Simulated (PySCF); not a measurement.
# AsSe with other numerical set-ups, part 3 of 3

PySCF 2.14.0; each run moves one setting of the base script, with the edits that it forces.

## Step 5: Cc-pvdz (core potential off)

Edit 3 changes basis set: sbkjc → cc-pvdz; core potential: on → off. The core potential changes with it: totals don't compare.

File input.py:

```python
from pyscf import gto, scf
from pyscf.geomopt.geometric_solver import optimize

mol = gto.M(
    atom='As 0 0 0; Se 0 0 2.405',
    basis='cc-pvdz',
    charge=0,
    spin=1,
    verbose=4,
)
mf = scf.ROHF(mol)
mf = mf.density_fit(auxbasis='def2-universal-jkfit')
mf.kernel()
mol_eq = optimize(mf, maxsteps=30)
print('optimised geometry (angstrom)')
print(mol_eq.tostring('raw'))
print('orbital energies (hartree):', mf.mo_energy[..., max(0, mol.nelec[1]-3):mol.nelec[0]+3].round(4))
```

Launch:

```console
$ OMP_NUM_THREADS=1 python input.py
```

The log of the run:

```text
[lines on the frontier levels of each cycle are left out]
[... 14 set-up lines left out, the same as in an earlier log ...]
number of shells = 12
number of NR pGTOs = 154
[... 1 set-up line left out, the same as in an earlier log ...]
basis = cc-pvdz
[... 19 set-up lines left out, the same as in an earlier log ...]
init E= -4632.11071119491

cycle= 1 E= -4633.90602097048  delta_E= -1.8  |g|= 0.301  |ddm|= 1.03
cycle= 2 E= -4633.84936824907  delta_E= 0.0567  |g|= 0.469  |ddm|= 0.615
cycle= 3 E= -4633.95170569296  delta_E= -0.102  |g|= 0.0321  |ddm|= 0.373
cycle= 4 E= -4633.95326865326  delta_E= -0.00156  |g|= 0.0255  |ddm|= 0.06
cycle= 5 E= -4633.95431505102  delta_E= -0.00105  |g|= 0.0195  |ddm|= 0.0463
cycle= 6 E= -4633.95538834071  delta_E= -0.00107  |g|= 0.0105  |ddm|= 0.0627
cycle= 7 E= -4633.95587477536  delta_E= -0.000486  |g|= 0.00389  |ddm|= 0.0542
cycle= 8 E= -4633.95589964164  delta_E= -2.49e-05  |g|= 0.00344  |ddm|= 0.0146
cycle= 9 E= -4633.95595700764  delta_E= -5.74e-05  |g|= 0.00131  |ddm|= 0.0172
cycle= 10 E= -4633.95596562334  delta_E= -8.62e-06  |g|= 0.000824  |ddm|= 0.00772
cycle= 11 E= -4633.95596872095  delta_E= -3.1e-06  |g|= 3.98e-05  |ddm|= 0.00546
cycle= 12 E= -4633.95596872428  delta_E= -3.34e-09  |g|= 7.69e-06  |ddm|= 0.000167
cycle= 13 E= -4633.95596872435  delta_E= -7.28e-11  |g|= 2.69e-06  |ddm|= 2.02e-05
Extra cycle  E= -4633.95596872436  delta_E= -9.09e-12  |g|= 2.14e-06  |ddm|= 3.98e-06
converged SCF energy = -4633.95596872436
Create scanner for <class 'pyscf.df.grad.rohf.Gradients'>
Create scanner for <class 'pyscf.df.df_jk.DFROHF'>
input.py

Current date and time:

#|     Arguments passed to driver run_optimizer():      |#
logIni                    <dir>
maxiter                   30
----------------------------------------------------------
Custom engine selected.
Bonds will be generated from interatomic distances less than 1.20 times sum of covalent radii
6 internal coordinates being used (instead of 6 Cartesians)
Internal coordinate system (atoms numbered from 1):
Distance 1-2
Translation-X 1-2
Translation-Y 1-2
Translation-Z 1-2
Rotation-A 1-2
Rotation-B 1-2
Rotation-C 1-2
> ===== Optimization Info: ====
> Job type: Energy minimization
> Maximum number of optimization cycles: 30
> Initial / maximum trust radius (Angstrom): 0.100 / 0.300
> Convergence Criteria:
> Will converge when all 5 criteria are reached:
>  |Delta-E| < 1.00e-06
>  RMS-Grad  < 3.00e-04
>  Max-Grad  < 4.50e-04
>  RMS-Disp  < 1.20e-03
>  Max-Disp  < 1.80e-03
> === End Optimization Info ===

Geometry optimization cycle 1
Cartesian coordinates (Angstrom)
 Atom        New coordinates             dX        dY        dZ
  As   0.000000   0.000000   0.000000    0.000000  0.000000  0.000000
  Se   0.000000   0.000000   2.405000    0.000000  0.000000 -0.000000

WARN: Mole.unit (angstrom) is changed to Bohr

New geometry
   1 As     0.000000000000   0.000000000000   0.000000000000 AA    0.000000000000   0.000000000000   0.000000000000 Bohr
   2 Se     0.000000000000   0.000000000000   2.405000000000 AA    0.000000000000   0.000000000000   4.544791329579 Bohr

******** <class 'pyscf.scf.hf.DFROHF_Scanner'> ********
method = DFROHF_Scanner
initial guess = minao
damping factor = 0
level_shift factor = 0
DIIS = <class 'pyscf.scf.diis.CDIIS'>
diis_start_cycle = 1
diis_space = 8
diis_damp = 0
SCF conv_tol = 1e-09
SCF conv_tol_grad = None
SCF max_cycles = 50
direct_scf = False
num. doubly occ = 33  num. singly occ = 1
Set gradient conv threshold to 3.16228e-05
******** <class 'pyscf.df.df.DF'> ********
auxbasis = def2-universal-jkfit
init E= -4633.95596872436
cycle= 1 E= -4633.95596872436  delta_E=    0  |g|= 2.67e-06  |ddm|= 4.21e-06
Extra cycle  E= -4633.95596872436  delta_E= 5.46e-12  |g|= 2.98e-06  |ddm|= 4.55e-06
converged SCF energy = -4633.95596872436

******** <class 'pyscf.grad.rhf.Gradients_Scanner'> for <class 'pyscf.scf.hf.DFROHF_Scanner'> ********
unit = Eh/Bohr
--------------- DFROHF_Scanner gradients ---------------
         x                y                z
0 As    -0.0000000000    -0.0000000000    -0.0864737212
1 Se     0.0000000000    -0.0000000000     0.0864737212
----------------------------------------------
cycle 1: E = -4633.95596872  dE = -4633.96  norm(grad) = 0.122292
Step    0 : Gradient = 8.647e-02/8.647e-02 (rms/max) Energy = -4633.9559687244
Hessian Eigenvalues: 5.00000e-02 5.00000e-02 5.00000e-02 ... 5.00000e-02 5.00000e-02 1.14125e-01

Geometry optimization cycle 2
Cartesian coordinates (Angstrom)
 Atom        New coordinates             dX        dY        dZ
  As   0.000000   0.000000   0.100000    0.000000  0.000000  0.100000
  Se  -0.000000   0.000000   2.305000   -0.000000  0.000000 -0.100000
New geometry
   1 As     0.000000000000   0.000000000000   0.100000000001 AA    0.000000000000   0.000000000000   0.188972612458 Bohr
   2 Se    -0.000000000000   0.000000000000   2.304999999994 AA   -0.000000000001   0.000000000000   4.355818717112 Bohr

******** <class 'pyscf.scf.hf.DFROHF_Scanner'> ********
method = DFROHF_Scanner
initial guess = minao
damping factor = 0
level_shift factor = 0
DIIS = <class 'pyscf.scf.diis.CDIIS'>
diis_start_cycle = 1
diis_space = 8
diis_damp = 0
SCF conv_tol = 1e-09
SCF conv_tol_grad = None
SCF max_cycles = 50
direct_scf = False
num. doubly occ = 33  num. singly occ = 1
Set gradient conv threshold to 3.16228e-05
******** <class 'pyscf.df.df.DF'> ********
auxbasis = def2-universal-jkfit
init E= -4634.08608395421
cycle= 1 E= -4633.9788124059  delta_E= 0.107  |g|= 0.0598  |ddm|= 0.143
cycle= 2 E= -4633.9805445503  delta_E= -0.00173  |g|= 0.0221  |ddm|= 0.0704
cycle= 3 E= -4633.98079786223  delta_E= -0.000253  |g|= 0.00717  |ddm|= 0.0221
cycle= 4 E= -4633.98086706977  delta_E= -6.92e-05  |g|= 0.00359  |ddm|= 0.014
cycle= 5 E= -4633.98089768837  delta_E= -3.06e-05  |g|= 0.00245  |ddm|= 0.00922
cycle= 6 E= -4633.98091132374  delta_E= -1.36e-05  |g|= 0.000752  |ddm|= 0.00744
cycle= 7 E= -4633.98091417338  delta_E= -2.85e-06  |g|= 0.000361  |ddm|= 0.00369
cycle= 8 E= -4633.98091480714  delta_E= -6.34e-07  |g|= 0.000146  |ddm|= 0.00206
cycle= 9 E= -4633.98091485814  delta_E= -5.1e-08  |g|= 1.58e-05  |ddm|= 0.00069
cycle= 10 E= -4633.98091485837  delta_E= -2.33e-10  |g|= 1.63e-06  |ddm|= 3.95e-05
Extra cycle  E= -4633.98091485837  delta_E= -1.82e-12  |g|= 9.09e-07  |ddm|= 3.18e-06
converged SCF energy = -4633.98091485837

******** <class 'pyscf.grad.rhf.Gradients_Scanner'> for <class 'pyscf.scf.hf.DFROHF_Scanner'> ********
unit = Eh/Bohr
--------------- DFROHF_Scanner gradients ---------------
         x                y                z
0 As    -0.0000000000     0.0000000000    -0.0370788910
1 Se    -0.0000000000     0.0000000000     0.0370788910
----------------------------------------------
cycle 2: E = -4633.98091486  dE = -0.0249461  norm(grad) = 0.0524375
Step    1 : Displace = 1.000e-01/1.000e-01 (rms/max) Trust = 1.000e-01 (=) Grad = 3.708e-02/3.708e-02 (rms/max) E (change) = -4633.9809148584 (-2.495e-02) Quality = 1.017
Hessian Eigenvalues: 5.00000e-02 5.00000e-02 5.00000e-02 ... 5.00000e-02 5.00000e-02 1.30693e-01

Geometry optimization cycle 3
Cartesian coordinates (Angstrom)
 Atom        New coordinates             dX        dY        dZ
  As   0.000000  -0.000000   0.175066    0.000000 -0.000000  0.075066
  Se   0.000000  -0.000000   2.229934    0.000000 -0.000000 -0.075066
New geometry
   1 As     0.000000000001  -0.000000000001   0.175066339624 AA    0.000000000001  -0.000000000002   0.330827435519 Bohr
   2 Se     0.000000000002  -0.000000000000   2.229933660378 AA    0.000000000005  -0.000000000000   4.213963894063 Bohr

******** <class 'pyscf.scf.hf.DFROHF_Scanner'> ********
method = DFROHF_Scanner
initial guess = minao
damping factor = 0
level_shift factor = 0
DIIS = <class 'pyscf.scf.diis.CDIIS'>
diis_start_cycle = 1
diis_space = 8
diis_damp = 0
SCF conv_tol = 1e-09
SCF conv_tol_grad = None
SCF max_cycles = 50
direct_scf = False
num. doubly occ = 33  num. singly occ = 1
Set gradient conv threshold to 3.16228e-05
******** <class 'pyscf.df.df.DF'> ********
auxbasis = def2-universal-jkfit
init E= -4634.07357257119
cycle= 1 E= -4633.97960629796  delta_E= 0.094  |g|= 0.0482  |ddm|= 0.127
cycle= 2 E= -4633.98063417414  delta_E= -0.00103  |g|= 0.0181  |ddm|= 0.0563
cycle= 3 E= -4633.98078868537  delta_E= -0.000155  |g|= 0.00591  |ddm|= 0.0178
cycle= 4 E= -4633.98082563308  delta_E= -3.69e-05  |g|= 0.0025  |ddm|= 0.00976
cycle= 5 E= -4633.98084554995  delta_E= -1.99e-05  |g|= 0.00189  |ddm|= 0.00717
cycle= 6 E= -4633.98085489554  delta_E= -9.35e-06  |g|= 0.000675  |ddm|= 0.00589
cycle= 7 E= -4633.98085726745  delta_E= -2.37e-06  |g|= 0.000246  |ddm|= 0.00367
cycle= 8 E= -4633.98085749607  delta_E= -2.29e-07  |g|= 7.46e-05  |ddm|= 0.00125
cycle= 9 E= -4633.98085750473  delta_E= -8.66e-09  |g|= 9.74e-06  |ddm|= 0.000265
cycle= 10 E= -4633.98085750481  delta_E= -7.46e-11  |g|= 1e-06  |ddm|= 2.34e-05
Extra cycle  E= -4633.98085750481  delta_E= 9.09e-13  |g|= 7.42e-07  |ddm|= 1.49e-06
converged SCF energy = -4633.98085750481

******** <class 'pyscf.grad.rhf.Gradients_Scanner'> for <class 'pyscf.scf.hf.DFROHF_Scanner'> ********
unit = Eh/Bohr
--------------- DFROHF_Scanner gradients ---------------
         x                y                z
0 As     0.0000000000     0.0000000000     0.0465706390
1 Se    -0.0000000000    -0.0000000000    -0.0465706390
----------------------------------------------
cycle 3: E = -4633.9808575  dE = 5.73536e-05  norm(grad) = 0.0658608
Step    2 : Displace = 7.507e-02/7.507e-02 (rms/max) Trust = 1.414e-01 (+) Grad = 4.657e-02/4.657e-02 (rms/max) E (change) = -4633.9808575048 (+5.735e-05) Quality = -0.011
Hessian Eigenvalues: 5.00000e-02 5.00000e-02 5.00000e-02 ... 5.00000e-02 5.00000e-02 2.94842e-01

Geometry optimization cycle 4
Cartesian coordinates (Angstrom)
 Atom        New coordinates             dX        dY        dZ
  As   0.000000  -0.000000   0.137533   -0.000000  0.000000 -0.037533
  Se   0.000000   0.000000   2.267467   -0.000000  0.000000  0.037533
New geometry
   1 As     0.000000000000  -0.000000000001   0.137533169813 AA    0.000000000001  -0.000000000001   0.259900023990 Bohr
   2 Se     0.000000000002   0.000000000000   2.267466830187 AA    0.000000000004   0.000000000000   4.284891305589 Bohr

******** <class 'pyscf.scf.hf.DFROHF_Scanner'> ********
method = DFROHF_Scanner
initial guess = minao
damping factor = 0
level_shift factor = 0
DIIS = <class 'pyscf.scf.diis.CDIIS'>
diis_start_cycle = 1
diis_space = 8
diis_damp = 0
SCF conv_tol = 1e-09
SCF conv_tol_grad = None
SCF max_cycles = 50
direct_scf = False
num. doubly occ = 33  num. singly occ = 1
Set gradient conv threshold to 3.16228e-05
******** <class 'pyscf.df.df.DF'> ********
auxbasis = def2-universal-jkfit
init E= -4633.94544530659
cycle= 1 E= -4633.98350024498  delta_E= -0.0381  |g|= 0.0249  |ddm|= 0.0667
cycle= 2 E= -4633.98376268942  delta_E= -0.000262  |g|= 0.00995  |ddm|= 0.0293
cycle= 3 E= -4633.98380842805  delta_E= -4.57e-05  |g|= 0.00392  |ddm|= 0.0102
cycle= 4 E= -4633.98381926961  delta_E= -1.08e-05  |g|= 0.00135  |ddm|= 0.0047
cycle= 5 E= -4633.98382646546  delta_E= -7.2e-06  |g|= 0.00109  |ddm|= 0.00452
cycle= 6 E= -4633.98382991513  delta_E= -3.45e-06  |g|= 0.000402  |ddm|= 0.00373
cycle= 7 E= -4633.98383078389  delta_E= -8.69e-07  |g|= 0.000162  |ddm|= 0.00225
cycle= 8 E= -4633.9838308914  delta_E= -1.08e-07  |g|= 5.13e-05  |ddm|= 0.000831
cycle= 9 E= -4633.98383089778  delta_E= -6.38e-09  |g|= 5.35e-06  |ddm|= 0.000231
cycle= 10 E= -4633.98383089782  delta_E= -4.18e-11  |g|= 1.37e-06  |ddm|= 1.51e-05
Extra cycle  E= -4633.98383089782  delta_E= 5.46e-12  |g|= 8.6e-07  |ddm|= 2.15e-06
converged SCF energy = -4633.98383089782

******** <class 'pyscf.grad.rhf.Gradients_Scanner'> for <class 'pyscf.scf.hf.DFROHF_Scanner'> ********
unit = Eh/Bohr
--------------- DFROHF_Scanner gradients ---------------
         x                y                z
0 As     0.0000000000    -0.0000000000    -0.0020620569
1 Se    -0.0000000000     0.0000000000     0.0020620569
----------------------------------------------
cycle 4: E = -4633.9838309  dE = -0.00297339  norm(grad) = 0.00291619
Step    3 : Displace = 3.753e-02/3.753e-02 (rms/max) Trust = 3.753e-02 (-) Grad = 2.062e-03/2.062e-03 (rms/max) E (change) = -4633.9838308978 (-2.973e-03) Quality = 0.817
Hessian Eigenvalues: 5.00000e-02 5.00000e-02 5.00000e-02 ... 5.00000e-02 5.00000e-02 3.42834e-01

Geometry optimization cycle 5
Cartesian coordinates (Angstrom)
 Atom        New coordinates             dX        dY        dZ
  As  -0.000000   0.000000   0.139125   -0.000000  0.000000  0.001591
  Se   0.000000  -0.000000   2.265875    0.000000 -0.000000 -0.001591
New geometry
   1 As    -0.000000000000   0.000000000000   0.139124599854 AA   -0.000000000001   0.000000000000   0.262907390913 Bohr
   2 Se     0.000000000002  -0.000000000001   2.265875400147 AA    0.000000000004  -0.000000000003   4.281883938667 Bohr

******** <class 'pyscf.scf.hf.DFROHF_Scanner'> ********
method = DFROHF_Scanner
initial guess = minao
damping factor = 0
level_shift factor = 0
DIIS = <class 'pyscf.scf.diis.CDIIS'>
diis_start_cycle = 1
diis_space = 8
diis_damp = 0
SCF conv_tol = 1e-09
SCF conv_tol_grad = None
SCF max_cycles = 50
direct_scf = False
num. doubly occ = 33  num. singly occ = 1
Set gradient conv threshold to 3.16228e-05
******** <class 'pyscf.df.df.DF'> ********
auxbasis = def2-universal-jkfit
init E= -4633.98556808044
cycle= 1 E= -4633.98383743098  delta_E= 0.00173  |g|= 0.00104  |ddm|= 0.00272
cycle= 2 E= -4633.98383790375  delta_E= -4.73e-07  |g|= 0.000405  |ddm|= 0.00122
cycle= 3 E= -4633.98383798186  delta_E= -7.81e-08  |g|= 0.000152  |ddm|= 0.000411
cycle= 4 E= -4633.98383800073  delta_E= -1.89e-08  |g|= 5.74e-05  |ddm|= 0.000201
cycle= 5 E= -4633.98383801314  delta_E= -1.24e-08  |g|= 4.5e-05  |ddm|= 0.000187
cycle= 6 E= -4633.98383801895  delta_E= -5.81e-09  |g|= 1.62e-05  |ddm|= 0.000153
cycle= 7 E= -4633.98383802036  delta_E= -1.4e-09  |g|= 6.6e-06  |ddm|= 8.94e-05
cycle= 8 E= -4633.98383802053  delta_E= -1.73e-10  |g|= 2.08e-06  |ddm|= 3.47e-05
Extra cycle  E= -4633.98383802053  delta_E= -5.46e-12  |g|= 1.21e-06  |ddm|= 3.4e-06
converged SCF energy = -4633.98383802053

******** <class 'pyscf.grad.rhf.Gradients_Scanner'> for <class 'pyscf.scf.hf.DFROHF_Scanner'> ********
unit = Eh/Bohr
--------------- DFROHF_Scanner gradients ---------------
         x                y                z
0 As     0.0000000000     0.0000000000    -0.0003023199
1 Se     0.0000000000     0.0000000000     0.0003023199
----------------------------------------------
cycle 5: E = -4633.98383802  dE = -7.12272e-06  norm(grad) = 0.000427545
Step    4 : Displace = 1.591e-03/1.591e-03 (rms/max) Trust = 5.308e-02 (+) Grad = 3.023e-04/3.023e-04 (rms/max) E (change) = -4633.9838380205 (-7.123e-06) Quality = 1.149
Hessian Eigenvalues: 5.00000e-02 5.00000e-02 5.00000e-02 ... 5.00000e-02 5.00000e-02 2.92571e-01

Geometry optimization cycle 6
Cartesian coordinates (Angstrom)
 Atom        New coordinates             dX        dY        dZ
  As  -0.000000  -0.000000   0.139398   -0.000000 -0.000000  0.000273
  Se  -0.000000  -0.000000   2.265602   -0.000000 -0.000000 -0.000273
New geometry
   1 As    -0.000000000002  -0.000000000000   0.139398004843 AA   -0.000000000004  -0.000000000000   0.263424051464 Bohr
   2 Se    -0.000000000000  -0.000000000002   2.265601995162 AA   -0.000000000000  -0.000000000003   4.281367278124 Bohr

******** <class 'pyscf.scf.hf.DFROHF_Scanner'> ********
method = DFROHF_Scanner
initial guess = minao
damping factor = 0
level_shift factor = 0
DIIS = <class 'pyscf.scf.diis.CDIIS'>
diis_start_cycle = 1
diis_space = 8
diis_damp = 0
SCF conv_tol = 1e-09
SCF conv_tol_grad = None
SCF max_cycles = 50
direct_scf = False
num. doubly occ = 33  num. singly occ = 1
Set gradient conv threshold to 3.16228e-05
******** <class 'pyscf.df.df.DF'> ********
auxbasis = def2-universal-jkfit
init E= -4633.98413503931
cycle= 1 E= -4633.98383815814  delta_E= 0.000297  |g|= 0.000179  |ddm|= 0.000468
cycle= 2 E= -4633.98383817213  delta_E= -1.4e-08  |g|= 6.95e-05  |ddm|= 0.00021
cycle= 3 E= -4633.98383817444  delta_E= -2.31e-09  |g|= 2.61e-05  |ddm|= 7.06e-05
cycle= 4 E= -4633.98383817501  delta_E= -5.68e-10  |g|= 9.94e-06  |ddm|= 3.47e-05
Extra cycle  E= -4633.98383817531  delta_E= -3.09e-10  |g|= 9.84e-06  |ddm|= 2.63e-05
converged SCF energy = -4633.98383817531

******** <class 'pyscf.grad.rhf.Gradients_Scanner'> for <class 'pyscf.scf.hf.DFROHF_Scanner'> ********
unit = Eh/Bohr
--------------- DFROHF_Scanner gradients ---------------
         x                y                z
0 As     0.0000000000    -0.0000000000     0.0000044358
1 Se    -0.0000000000     0.0000000000    -0.0000044358
----------------------------------------------
cycle 6: E = -4633.98383818  dE = -1.54781e-07  norm(grad) = 6.27316e-06
Step    5 : Displace = 2.734e-04/2.734e-04 (rms/max) Trust = 7.507e-02 (+) Grad = 4.436e-06/4.436e-06 (rms/max) E (change) = -4633.9838381753 (-1.548e-07) Quality = 0.991
Hessian Eigenvalues: 5.00000e-02 5.00000e-02 5.00000e-02 ... 5.00000e-02 5.00000e-02 2.92571e-01
Converged! =D

    #| If this code has benefited your research, please support us by citing: |#
    #| Wang, L.-P.; Song, C.C. (2016) "Geometry optimization made simple with |#
    #| translation and rotation coordinates", J. Chem, Phys. 144, 214108.     |#
    #|                                     |#
optimised geometry (angstrom)
As         -0.00000000       -0.00000000        0.13939800
Se         -0.00000000       -0.00000000        2.26560200
orbital energies (hartree): [-0.4023 -0.3601 -0.3419 -0.1656 -0.0449  0.0881  0.43  ]
```

Run time: 14 s. Hardware: 1 thread of Arm Neoverse V1, shared host.

This run: at the starting geometry E(SCF) = -4633.955969 Eh, 13 cycles, optimised bond 2.126 Å in 6 steps; the optimisation lowers the energy by 0.758 eV.

Along the way: (the energy doesn't fall at every step)

| step | energy from step 1 (hartree) |
| --- | --- |
| 1 | 0.000000 |
| 2 | -0.024946 |
| 3 | -0.024889 |
| 4 | -0.027862 |
| 5 | -0.027869 |
| 6 | -0.027869 |

The bond:

| bond | before (Å) | after (Å) | change (Å) |
| --- | --- | --- | --- |
| As1–Se2 | 2.405 | 2.126 | -0.279 |

## Step 6: All runs together

What follows sums up all 3 parts.

| run | E(SCF) (hartree) | from base (eV) | cycles | functions | after the SCF |
| --- | --- | --- | --- | --- | --- |
| base | -15.149787 | 0 | 14 | 16 | bond 2.205 Å, -0.343 eV |
| sto-3g (core potential off) | -4582.785663 | not comparable | 13 | 36 | bond 2.099 Å, -1.131 eV |
| 6-31g (core potential off) | -4633.303362 | not comparable | 15 | 54 | bond 2.199 Å, -0.358 eV |
| cc-pvdz (core potential off) | -4633.955969 | not comparable | 13 | 54 | bond 2.126 Å, -0.758 eV |

SCF columns refer to the geometry typed in the script.

Wall time on 1 thread of Arm Neoverse V1, shared host, start-up included: base 2.3 s; sto-3g (core potential off) 8.5 s; 6-31g (core potential off) 12 s; cc-pvdz (core potential off) 14 s.

**Reading.** The dearest run is “cc-pvdz (core potential off)”, at 14 s against 2.3 s.
